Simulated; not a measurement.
**C2H6Al (SMILES [CH3][Al][CH3]) at UB3LYP/def2-SVPD**

What is the electronic atomisation energy of C2H6Al at UB3LYP/def2-SVPD? 

The results are computed with an electronic-structure code.

27 further runs of the same task are left out: 27 set aside as unsound or not needed.

## (1) The structure to begin with

C2H6Al: 9 atoms, total charge 0, spin state doublet. SMILES: `[CH3][Al][CH3]`. Geometry: relaxed at PBE0-D4/def2-TZVP.

Bond lengths: C1–Al2 1.972 Å, Al2–C3 1.969 Å, C1–H4 1.095 Å, C1–H5 1.095 Å, C1–H6 1.095 Å, C3–H7 1.097 Å, C3–H8 1.097 Å, C3–H9 1.091 Å. Some angles: C1–Al2–C3 118.6°, Al2–C1–H4 111.5°, Al2–C1–H5 111.1°, Al2–C1–H6 111.0°, Al2–C3–H7 109.3°, Al2–C3–H8 109.4°, Al2–C3–H9 114.5°, H4–C1–H5 108.3°, H4–C1–H6 108.2°, H5–C1–H6 106.6°.

## (2) A single-point energy at UB3LYP/def2-SVPD

input.yaml

```yaml
crystal:
  periodic: [false, false, false]
  atoms:
    - {symbol: C, position_ang: [-0.810700, 1.130600, -0.941500]}
    - {symbol: Al, position_ang: [0.731000, 0.705500, 0.211900]}
    - {symbol: C, position_ang: [0.877300, -1.111400, 0.957800]}
    - {symbol: H, position_ang: [-1.467800, 0.264500, -1.069000]}
    - {symbol: H, position_ang: [-0.481900, 1.460900, -1.931900]}
    - {symbol: H, position_ang: [-1.401500, 1.950000, -0.519700]}
    - {symbol: H, position_ang: [0.915300, -1.838200, 0.137400]}
    - {symbol: H, position_ang: [-0.021800, -1.337900, 1.543500]}
    - {symbol: H, position_ang: [1.748700, -1.270300, 1.594400]}
basis:
  gaussian:
    orbitals: def2-SVPD
magnetization:
  spin_polarized: true
  initial_magnetization: 1
hamiltonian:
  xc: {name: B3LYP}
accuracy: high
output:
  orbitals: {seedname: orbitals}
```

On the command line:

```bash
dft run input.yaml --threads 1 --pin off --max-ram 3480MiB --events-out events.jsonl --progress --plain --runs-dir runs
```

What it wrote:

```text
Warning: RAYON_NUM_THREADS=1 ignored (pool sized by the plan → 1); use --threads N
Functional definition: B3LYP
  name "B3LYP"
  parameter a0 = 0.2
  parameter ax = 0.72
  parameter ac = 0.81
  exchange = (1 - a0 - ax)*slater_x + ax*b88_x + a0*exact_x
  correlation = (1 - ac)*vwn_rpa_c + ac*lyp_c
2260 factors; integrals over basis functions are off by at most 3.5e-9 eV
mean field evaluation 1: about -8752.9871 eV, gradient 4.9e1 eV
mean field evaluation 2: about -8742.2414 eV, gradient 6.1e1 eV
mean field evaluation 4: about -8764.9875 eV, gradient 1.2e0 eV
mean field evaluation 8: about -8765.0504 eV, gradient 7.8e-2 eV
mean field evaluation 16: about -8765.0504 eV, gradient 2.1e-5 eV
mean field -8765.05044482 eV, -322.1096626826 hartree, gradient 4.3e-8 eV, S^2 0.751380; 0 other end points of the search recorded, 0 dependent functions left out
reference -8765.05048978 eV, -322.1096643349 hartree; 16, 15 occupied and 96, 97 virtual orbitals, 2260 factors
Total energy: -8765.05048978 eV, -322.1096643349 hartree
```

It took 14 s on 1 thread of Arm Neoverse V2, shared host; peak memory 0.49 GiB.

## (3) The Al atom, same level

molecule.yaml

```yaml
basis:
  gaussian:
    orbitals: def2-SVPD
crystal:
  periodic: [false, false, false]
  atoms:
    - symbol: Al
      position_ang: [0.000000, 0.000000, 0.000000]
magnetization:
  spin_polarized: true
  initial_magnetization: 1
hamiltonian:
  xc: {name: B3LYP}
accuracy: high
```

Run the same way, it converges to -242.30237 Eh (log not shown).

## (4) The C atom, same level

molecule.yaml

```yaml
crystal:
  periodic: [false, false, false]
  atoms:
    - {symbol: C, position_ang: [0.000000, 0.000000, 0.000000]}
basis:
  gaussian: {orbitals: def2-SVPD}
magnetization: {spin_polarized: true, initial_magnetization: 2}
hamiltonian: {xc: {name: B3LYP}}
accuracy: high
```

Run the same way, it converges to -37.81494 Eh (log not shown).

## (5) The H atom

input.yaml

```yaml
crystal:
  periodic: [false, false, false]
  atoms:
    - {symbol: H, position_ang: [0.000000, 0.000000, 0.000000]}
basis:
  gaussian: {orbitals: def2-SVPD}
magnetization: {spin_polarized: true, initial_magnetization: 1}
hamiltonian: {xc: {name: B3LYP}}
accuracy: high
```

Run the same way, it converges to -0.50126 Eh (log not shown).

## (6) Results

Level: UB3LYP/def2-SVPD.

```
                                    quantity          value
                      molecule: total energy  -322.10966 Eh
molecule: HOMO energy (highest over α and β)       -4.76 eV
 molecule: LUMO energy (lowest over α and β)       -2.13 eV
                              molecule: ⟨S²⟩          0.751
                       Al atom: total energy  -242.30237 Eh
                               Al atom: ⟨S²⟩          0.754
                        C atom: total energy   -37.81494 Eh
                                C atom: ⟨S²⟩          2.004
                        H atom: total energy    -0.50126 Eh
                                H atom: ⟨S²⟩          0.750
               electronic atomisation energy      31.833 eV
```

In words: Taking the molecule apart into free atoms costs 31.83 eV (734 kcal/mol), before zero-point energy and without spin-orbit coupling.
